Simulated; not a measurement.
# Al5C3: a trial structure relaxed, part 3 of 4

Where does this trial cell of Al5C3 go when cell and atoms are let free?

DFT PBE, scalar-relativistic, plane waves, PAW.

## (6) Relaxation on the finer mesh

The end of the coarse run is made exact in the group found at a tolerance of 0.06 Å and reduced to its primitive cell.

The input, input.yaml:

```yaml
crystal:
  lattice:
    - [-2.8816394319, 2.8816394319, 2.8816394319]
    - [2.8816394319, -2.8816394319, 2.8816394319]
    - [2.8816394319, 2.8816394319, -2.8816394319]
  atoms:
    - { symbol: Al, position: [0.5, 0.5, 0.5] }
    - { symbol: Al, position: [0.0, 0.0, 0.5] }
    - { symbol: Al, position: [0.0, 0.5, 0.0] }
    - { symbol: Al, position: [0.5, 0.0, 0.0] }
    - { symbol: Al, position: [0.0, 0.0, 0.0] }
    - { symbol: C, position: [0.0, 0.5, 0.5] }
    - { symbol: C, position: [0.5, 0.0, 0.5] }
    - { symbol: C, position: [0.5, 0.5, 0.0] }
basis:
  ecutwfc: 420
kpoints:
  mp_grid: { grid: [10, 10, 10] }
hamiltonian:
  xc: pbe
scf:
  occupations: { method: gaussian, width: 0.1 }
output:
  forces: true
  stress: true
  eigenvalues: true
relax:
  adjacent_minimum: "off"
  f_tol: 0.01
  max_steps: 80
  cell: { stress_tol: 0.05 }
```

Started as:

```console
$ dft run input.yaml --threads 1 --pin off --max-ram 2048MiB --backend cpu --events-out ev --progress --plain --runs-dir out
```

What it wrote:

```text
Warning: RAYON_NUM_THREADS=1 ignored (pool sized by the plan → 1); use --threads N
Engine: dft, x86_64-unknown-linux-gnu
Pseudopotentials: kind: paw
Pseudopotential: Al, paw, valence charge 3, recommended cutoff 420 eV (normal), Al.paw
Pseudopotential: C, paw, valence charge 4, recommended cutoff 420 eV (normal), C.paw
Functional definition: PBE
  parameter kappa = 0.804
  parameter beta = 0.06672455060314922
  exchange = pbe_x(kappa = kappa, mu = beta*pi^2/3)
  correlation = pbe_c(beta = beta)
Crystal: 8 atoms, lattice volume = 95.715 Å³
Basis set: ecut = 420 eV, 1865 PW (Γ), exchange–correlation on 72×72×72 points (8 copies of the dense FFT grid, shifted against one another)
Bands: 22, of which v1, the nominal top of the filled ones, is band 14 counted from 1 (13 counted from 0)
Symmetry: 48 space group operations
Space group: Im-3m (ITA 229), of the structure as read, at distance tolerance 4.6e-5 Å
k-points: 47 of 1000
Non-local potential: Al, projectors of the file, l = 0: 2, l = 1: 2, l = 2: 1
Non-local potential: C, projectors of the file, l = 0: 2, l = 1: 2, l = 2: 1
PAW form: soft (Blöchl's): semilocal exchange-correlation on the pseudo side does not see the compensation charge
PAW one-centre angular grid: Al, 110 points (default); XC on 64 Gauss nodes
PAW one-centre angular grid: C, 110 points (default); XC on 64 Gauss nodes
Initial density: superposition of atomic densities (neutral atoms: chi_scale 0, normalization atom), corrected by the library's trained network
Initial wavefunctions: pseudopotential atomic-orbital guess
Functional: x = pbe(κ = 0.804, μ = 0.2195149727645171), c = pbe(β = 0.06672455060314922)
SCF iter   1: F=—  HF=-3429.491798 eV  |F-HF|=—  |Δ(HF+E_count)|=         —  Δρ=7.08e-3  dr2=1.07e-1  ethr=1.77e-3  ⟨swp⟩=6.5  Hψ=5577  notcnv=0  defer=3
preconditioner: auto → Kerker (q_TF=auto, 2.209 Å⁻¹)  [metal: Δε(μ)=0.011 eV  Ē_g=8.188 eV  σ=0.100 eV  W_gap=0.06  n_scr=18 (ndim 8)  ℏωp=19.7 eV  f_vac=0.000  D(μ)=3.45/eV (n_scr^D=18)]
SCF iter   2: F=—  HF=-3429.474526 eV  |F-HF|=—  |Δ(HF+E_count)|=   1.73e-2  Δρ=3.15e-3  dr2=2.32e-2  ethr=3.96e-4  ⟨swp⟩=1.0  Hψ=1410  notcnv=0  defer=6
SCF iter   3: F=—  HF=-3429.469669 eV  |F-HF|=—  |Δ(HF+E_count)|=   4.86e-3  Δρ=6.09e-4  dr2=3.27e-4  ethr=8.61e-5  ⟨swp⟩=2.6  Hψ=1416  notcnv=0  defer=6
SCF iter   4: F=—  HF=-3429.469528 eV  |F-HF|=—  |Δ(HF+E_count)|=   1.41e-4  Δρ=8.58e-5  dr2=9.72e-6  ethr=1.21e-6  ⟨swp⟩=2.4  Hψ=1568  notcnv=0  defer=6
SCF iter   5: F=—  HF=-3429.469556 eV  |F-HF|=—  |Δ(HF+E_count)|=   2.84e-5  Δρ=1.75e-5  dr2=3.09e-7  ethr=3.60e-8  ⟨swp⟩=2.6  Hψ=1507  notcnv=0  defer=6
SCF iter   6: F=-3429.469556 eV  HF=-3429.469556 eV  |F-HF|=6.08e-9  |Δ(HF+E_count)|=   6.99e-8  Δρ=2.57e-6  dr2=8.72e-9  ethr=3.70e-10  ⟨swp⟩=8.4  Hψ=4314  notcnv=0
SCF 1 converged in 6 iterations: F = -3429.469556 eV  dr2 = 8.72e-9
relax step   1: F+E_penalty+E_count = -3429.46955586 eV  Δ(F+E_penalty+E_count) = +0.000e0 eV  max|allowed force component| = 2.771e-30 eV/Å  Δτ_max = 0.0000 Å  P = +0.501 GPa  Ω = 95.715 Å³  (6 SCF iters, dr2 threshold 1.00e-7 eV, accepted)
Crystal: 8 atoms, lattice volume = 96.043 Å³
Initial density: handed on by an earlier stage of this run
Initial wavefunctions: those handed on with the density
iter 1 solved again at ethr=2.54e-7 eV; its pass at ethr=3.10e-3 eV (dr2=6.85e-5 eV) is discarded
SCF iter   1: F=—  HF=-3429.469749 eV  |F-HF|=—  |Δ(HF+E_count)|=         —  Δρ=2.41e-4  dr2=7.47e-5  ethr=2.54e-7  ⟨swp⟩=2.4  Hψ=5593  notcnv=0
preconditioner: auto → Kerker (q_TF=auto, 2.208 Å⁻¹)  [metal: Δε(μ)=0.042 eV  Ē_g=8.184 eV  σ=0.100 eV  W_gap=0.23  n_scr=18 (ndim 8)  ℏωp=19.7 eV  f_vac=0.000  D(μ)=3.25/eV (n_scr^D=18)]
SCF iter   2: F=—  HF=-3429.469764 eV  |F-HF|=—  |Δ(HF+E_count)|=   1.51e-5  Δρ=1.29e-4  dr2=2.32e-5  ethr=2.54e-7  ⟨swp⟩=1.0  Hψ=1034  notcnv=0
iter 3 did not close the SCF: its close was put off for the readings that it lacked (scf_convergence_deferred on its scf_iter line)
SCF iter   3: F=-3429.469754 eV  HF=-3429.469755 eV  |F-HF|=4.26e-7  |Δ(HF+E_count)|=   9.48e-6  Δρ=1.92e-5  dr2=6.16e-7  ethr=8.61e-8  ⟨swp⟩=2.7  Hψ=1657  notcnv=0
iter 4 did not close the SCF: its close was put off for the readings that it lacked (scf_convergence_deferred on its scf_iter line)
SCF iter   4: F=-3429.469754 eV  HF=-3429.469754 eV  |F-HF|=9.06e-9  |Δ(HF+E_count)|=   2.64e-7  Δρ=3.54e-6  dr2=1.26e-8  ethr=2.28e-9  ⟨swp⟩=2.2  Hψ=1574  notcnv=0
iter 5 did not close the SCF: its close was put off for the readings that it lacked (scf_convergence_deferred on its scf_iter line)
SCF iter   5: F=-3429.469754 eV  HF=-3429.469754 eV  |F-HF|=9.28e-11  |Δ(HF+E_count)|=   3.23e-9  Δρ=6.16e-7  dr2=2.90e-10  ethr=4.66e-11  ⟨swp⟩=2.2  Hψ=1566  notcnv=0
SCF iter   6: F=-3429.469754 eV  HF=-3429.469754 eV  |F-HF|=1.82e-12  |Δ(HF+E_count)|=  6.28e-11  Δρ=7.26e-8  dr2=4.41e-12  ethr=1.08e-12  ⟨swp⟩=1.0  Hψ=2555  notcnv=0
SCF 2 converged in 6 iterations: F = -3429.469754 eV  dr2 = 4.41e-12
relax step   2: F+E_penalty+E_count = -3429.46975436 eV  Δ(F+E_penalty+E_count) = -1.985e-4 eV  max|allowed force component| = 3.079e-30 eV/Å  Δτ_max = 0.0000 Å  P = +0.097 GPa  Ω = 96.043 Å³  energy of the carried Pulay correction = -4.124e-4 eV  (6 SCF iters, dr2 threshold 6.28e-7 eV, accepted)
Crystal: 8 atoms, lattice volume = 96.121 Å³
iter 1 solved again at ethr=1.42e-8 eV; its pass at ethr=3.10e-3 eV (dr2=3.84e-6 eV) is discarded
SCF iter   1: F=—  HF=-3429.469646 eV  |F-HF|=—  |Δ(HF+E_count)|=         —  Δρ=5.71e-5  dr2=4.18e-6  ethr=1.42e-8  ⟨swp⟩=2.5  Hψ=5622  notcnv=0
preconditioner: auto → Kerker (q_TF=auto, 2.208 Å⁻¹)  [metal: Δε(μ)=0.042 eV  Ē_g=8.180 eV  σ=0.100 eV  W_gap=0.23  n_scr=18 (ndim 8)  ℏωp=19.7 eV  f_vac=0.000  D(μ)=3.26/eV (n_scr^D=18)]
SCF iter   2: F=—  HF=-3429.469680 eV  |F-HF|=—  |Δ(HF+E_count)|=   3.42e-5  Δρ=3.12e-5  dr2=1.36e-6  ethr=1.42e-8  ⟨swp⟩=1.0  Hψ=1034  notcnv=0
SCF iter   3: F=—  HF=-3429.469680 eV  |F-HF|=—  |Δ(HF+E_count)|=   5.47e-7  Δρ=4.42e-6  dr2=3.29e-8  ethr=5.03e-9  ⟨swp⟩=2.8  Hψ=1667  notcnv=0
iter 4 did not close the SCF: its close was put off for the readings that it lacked (scf_convergence_deferred on its scf_iter line)
SCF iter   4: F=-3429.469680 eV  HF=-3429.469680 eV  |F-HF|=9.05e-11  |Δ(HF+E_count)|=   1.35e-8  Δρ=5.34e-7  dr2=2.07e-10  ethr=1.22e-10  ⟨swp⟩=2.1  Hψ=1523  notcnv=0
iter 5 did not close the SCF: its close was put off for the readings that it lacked (scf_convergence_deferred on its scf_iter line)
SCF iter   5: F=-3429.469680 eV  HF=-3429.469680 eV  |F-HF|=7.28e-12  |Δ(HF+E_count)|=  8.09e-11  Δρ=1.84e-7  dr2=2.52e-11  ethr=1.00e-12  ⟨swp⟩=2.2  Hψ=1426  notcnv=0
SCF iter   6: F=-3429.469680 eV  HF=-3429.469680 eV  |F-HF|=9.09e-13  |Δ(HF+E_count)|=  5.46e-12  Δρ=2.74e-8  dr2=9.43e-13  ethr=1.00e-12  ⟨swp⟩=1.0  Hψ=2256  notcnv=0
SCF 3 converged in 6 iterations: F = -3429.469680 eV  dr2 = 9.43e-13
relax step   3: F+E_penalty+E_count = -3429.46967955 eV  Δ(F+E_penalty+E_count) = +7.481e-5 eV  max|allowed force component| = 1.764e-29 eV/Å  Δτ_max = 0.0000 Å  P = +0.001 GPa  Ω = 96.121 Å³  energy of the carried Pulay correction = -5.110e-4 eV  (6 SCF iters, dr2 threshold 2.33e-8 eV, accepted)
Initial wavefunctions: pseudopotential atomic-orbital guess (no wavefunctions were taken with the density)
iter 1 solved again at ethr=1.39e-7 eV; its pass at ethr=3.10e-3 eV (dr2=3.76e-5 eV) is discarded
SCF iter   1: F=—  HF=-3429.470139 eV  |F-HF|=—  |Δ(HF+E_count)|=         —  Δρ=1.28e-5  dr2=4.03e-8  ethr=1.39e-7  ⟨swp⟩=2.9  Hψ=7857  notcnv=0
preconditioner: auto → Kerker (q_TF=auto, 2.208 Å⁻¹)  [metal: Δε(μ)=0.042 eV  Ē_g=8.180 eV  σ=0.100 eV  W_gap=0.23  n_scr=18 (ndim 8)  ℏωp=19.7 eV  f_vac=0.000  D(μ)=3.27/eV (n_scr^D=18)]
SCF iter   2: F=—  HF=-3429.470173 eV  |F-HF|=—  |Δ(HF+E_count)|=   3.43e-5  Δρ=6.39e-6  dr2=5.08e-9  ethr=1.49e-10  ⟨swp⟩=2.0  Hψ=1672  notcnv=0
SCF iter   3: F=—  HF=-3429.470173 eV  |F-HF|=—  |Δ(HF+E_count)|=   2.26e-8  Δρ=1.84e-6  dr2=4.10e-10  ethr=1.88e-11  ⟨swp⟩=2.2  Hψ=1650  notcnv=0
iter 4 did not close the SCF: its close was put off for the readings that it lacked (scf_convergence_deferred on its scf_iter line)
SCF iter   4: F=-3429.470173 eV  HF=-3429.470173 eV  |F-HF|=1.36e-12  |Δ(HF+E_count)|=   1.95e-9  Δρ=8.67e-8  dr2=2.17e-12  ethr=1.52e-12  ⟨swp⟩=2.0  Hψ=1655  notcnv=0
iter 5 did not close the SCF: its close was put off for the readings that it lacked (scf_convergence_deferred on its scf_iter line)
SCF iter   5: F=-3429.470173 eV  HF=-3429.470173 eV  |F-HF|=4.55e-13  |Δ(HF+E_count)|=  1.36e-12  Δρ=9.02e-9  dr2=1.11e-13  ethr=1.00e-12  ⟨swp⟩=1.0  Hψ=1034  notcnv=0
iter 6 did not close the SCF: its close was put off for the readings that it lacked (scf_convergence_deferred on its scf_iter line)
SCF iter   6: F=-3429.470173 eV  HF=-3429.470173 eV  |F-HF|=4.55e-13  |Δ(HF+E_count)|=  4.55e-13  Δρ=2.34e-9  dr2=1.01e-14  ethr=1.00e-12  ⟨swp⟩=1.0  Hψ=1034  notcnv=0
iter 7 did not close the SCF: its close was put off for the readings that it lacked (scf_convergence_deferred on its scf_iter line)
SCF iter   7: F=-3429.470173 eV  HF=-3429.470173 eV  |F-HF|=4.55e-13  |Δ(HF+E_count)|=  9.09e-13  Δρ=5.41e-10  dr2=5.21e-16  ethr=1.00e-12  ⟨swp⟩=1.0  Hψ=1034  notcnv=0
SCF iter   8: F=-3429.470173 eV  HF=-3429.470173 eV  |F-HF|=4.55e-13  |Δ(HF+E_count)|=  9.09e-13  Δρ=1.08e-10  dr2=2.61e-17  ethr=1.00e-12  ⟨swp⟩=1.0  Hψ=2267  notcnv=0
SCF 4 converged in 8 iterations: F = -3429.470173 eV  dr2 = 2.61e-17
relax step   4: F+E_penalty+E_count = -3429.47017285 eV  Δ(F+E_penalty+E_count) = -4.933e-4 eV  max|allowed force component| = 1.766e-29 eV/Å  Δτ_max = 0.0000 Å  P = +0.009 GPa  Ω = 96.121 Å³  stress off target by 9.25e-3 GPa  SCF on the basis re-selected at this cell (its energy is not comparable with the rows above)  (8 SCF iters)
basis re-selected at this cell: Δ(F+E_penalty+E_count) = -4.933e-4 eV, ΔP = +0.009 GPa vs the last step (what re-selecting the basis moved, of the pressure what is left beyond the Pulay correction that the steps carried, after the strain that the cell walked since its last selection, with what the two solves' SCF thresholds leave and, on support functions, any second-order correction that the steps lacked; it is no measure of the basis error at this ecutwfc). This SCF's stress stands 9.25e-3 GPa from its target on what of the cell is left free (relax.cell.stress_tol is 5.00e-2 GPa) and its largest allowed force component is 1.77e-29 eV/Å (relax.f_tol is 1.00e-2 eV/Å): within both
SCF converged after 8 iterations
Free energy (F): -3429.470173 eV
Harris-Foulkes:  -3429.470173 eV  (|F-HF|=4.55e-13)
Internal energy: -3429.453845 eV  (E = F + TS)
E sigma→0 (E₀):  -3429.462009 eV
Entropy (-TS):   -0.016328 eV (-2.041 meV/atom)
Fermi energy:    9.092797 eV
--- Per-component energies (eV) ---
  E_band       = 98.337806
  E_kinetic    = 360.046882
  E_local      = -192.709552  (includes V_loc(G=0)·N_el)
  E_nonlocal   = 135.016843
  E_hartree    = 74.210443
  E_xc         = -340.073282
  E_vxc        = -319.748952  (∫ρ·V_xc dr)
  E_paw        = -2630.061390  (= ΣΔE_a)
  E_vpaw       = -32.688297  (= ΣTr[D̂ρ^β])
  E_aug_tail   = -0.000005  (compensation charges beyond the density's cutoff)
  E_ewald      = -835.883785
  E_smearing   = -0.016328  (= −TS)
  E_closure    = 0.000000  (closes the sum)
  Σ components = -3429.470173   (vs F -3429.470173, Δ=0.00e0)
--- Forces (eV/Å), atoms counted from 1 ---
  atom   1  Al    -0.00000000    -0.00000000    -0.00000000
  atom   2  Al     0.00000000    -0.00000000     0.00000000
  atom   3  Al    -0.00000000     0.00000000    -0.00000000
  atom   4  Al     0.00000000     0.00000000     0.00000000
  atom   5  Al     0.00000000    -0.00000000     0.00000000
  atom   6  C      0.00000000     0.00000000     0.00000000
  atom   7  C     -0.00000000    -0.00000000     0.00000000
  atom   8  C     -0.00000000     0.00000000    -0.00000000
  max |Σ_I F_I| component: 4.61e-29 eV/Å
--- Stress (GPa, compression-positive) ---
        0.009248       0.000000      -0.000000
        0.000000       0.009248      -0.000000
       -0.000000      -0.000000       0.009248
  P = ⅓ Tr σ = 0.0092 GPa (0.092 kbar)
--- Band table (eV; the first three rows and the last of 47) ---
  k-point 0: bands = ["-4.7816", "-0.1774", "-0.1774", "3.6225", "3.6832", "3.6832", "3.6832", "3.7302", "3.7302", "3.7302", "6.4727", "6.4727", "6.4727", "9.2359", "9.2359", "9.2359", "12.4099", "12.4099", "12.4099", "12.8115", "13.9271", "13.9271"]
  k-point 1: bands = ["-4.7053", "-0.3363", "-0.2484", "2.7728", "3.5297", "3.5720", "3.7491", "3.7778", "3.9121", "4.4700", "6.7757", "6.7839", "6.9993", "8.8804", "8.9180", "9.2744", "11.9885", "12.2049", "12.3438", "13.1297", "14.1986", "14.4429"]
  k-point 2: bands = ["-4.4782", "-0.7861", "-0.4141", "1.9953", "3.2138", "3.2491", "3.8749", "4.0018", "4.4648", "5.2606", "7.5349", "7.5630", "8.1024", "8.1767", "8.2771", "9.3830", "11.1088", "11.7273", "12.1544", "13.6377", "14.9489", "15.3807"]
  k-point 46: bands = ["-2.2770", "-2.2770", "-0.9711", "0.6821", "0.6821", "0.6821", "4.1693", "6.2572", "6.2572", "6.2572", "9.3823", "9.3823", "9.3823", "9.9843", "9.9843", "9.9843", "11.9174", "11.9174", "11.9174", "12.6685", "13.4992", "13.4992"]
--- Relaxed structure (3 steps of the walk, 3 accepted, 1 SCFs on fresh bases) ---
  F+E_penalty+E_count = -3429.47017285 eV   max|allowed force component| = 1.766e-29 eV/Å   (the final SCF, on the basis selected at the relaxed cell)
  cell:  # Å, volume = 96.1214 Å³
    - [-2.885714804263362, 2.885714804263362, 2.885714804263362]
    - [2.885714804263362, -2.885714804263362, 2.885714804263362]
    - [2.885714804263362, 2.885714804263362, -2.885714804263362]
  atoms:
    - { symbol: Al, position: [0.5000000000000001, 0.5000000000000001, 0.5000000000000001] }
    - { symbol: Al, position: [0.0, 0.0, 0.5000000000000001] }
    - { symbol: Al, position: [0.0, 0.5000000000000001, 0.0] }
    - { symbol: Al, position: [0.5000000000000001, 0.0, 0.0] }
    - { symbol: Al, position: [7.61461027095571e-38, -8.783996848310974e-37, -8.457656408134235e-37] }
    - { symbol: C, position: [-9.54889585307734e-37, 0.5000000000000001, 0.5000000000000001] }
    - { symbol: C, position: [0.5000000000000001, 1.5696120135832497e-36, 0.5000000000000001] }
    - { symbol: C, position: [0.5000000000000001, 0.5000000000000001, 6.525693689615386e-36] }
```

It took 17 s on 1 thread of Intel Xeon Platinum 8375C at 2.90GHz (Ice Lake), shared host; peak memory 0.54 GiB.

The steps of the relaxation:

| step | energy from step 1 (eV/cell) | largest force component (eV/Å) | pressure (GPa) | volume (Å³) |
| --- | --- | --- | --- | --- |
| 1 | 0.0000 | 0.0000 | 0.50 | 95.71 |
| 2 | -0.0002 | 0.0000 | 0.10 | 96.04 |
| 3 | -0.0001 | 0.0000 | 0.00 | 96.12 |
| 4 | -0.0006 | 0.0000 | 0.01 | 96.12 |

Step 1 is the start. Step 4 repeats the geometry before it on a plane-wave basis chosen anew for that cell, so its energy need not be comparable with the rows above.

Lengths and angles in the start's conventional setting:

|  | before | after | change |
| --- | --- | --- | --- |
| a (Å) | 5.763 | 5.771 | +0.1 % |
| b (Å) | 5.763 | 5.771 | +0.1 % |
| c (Å) | 5.763 | 5.771 | +0.1 % |
| volume (Å³/atom) | 11.96 | 12.02 | +0.4 % |
| shortest distance (Å) | 2.496 | 2.499 | +0.1 % |
| space group (0.01 Å) | Im-3m | Im-3m | same |

The run keeps the 48 symmetry operations of the start, so it could not have lowered the symmetry.

(Continued in part 4 of 4.)
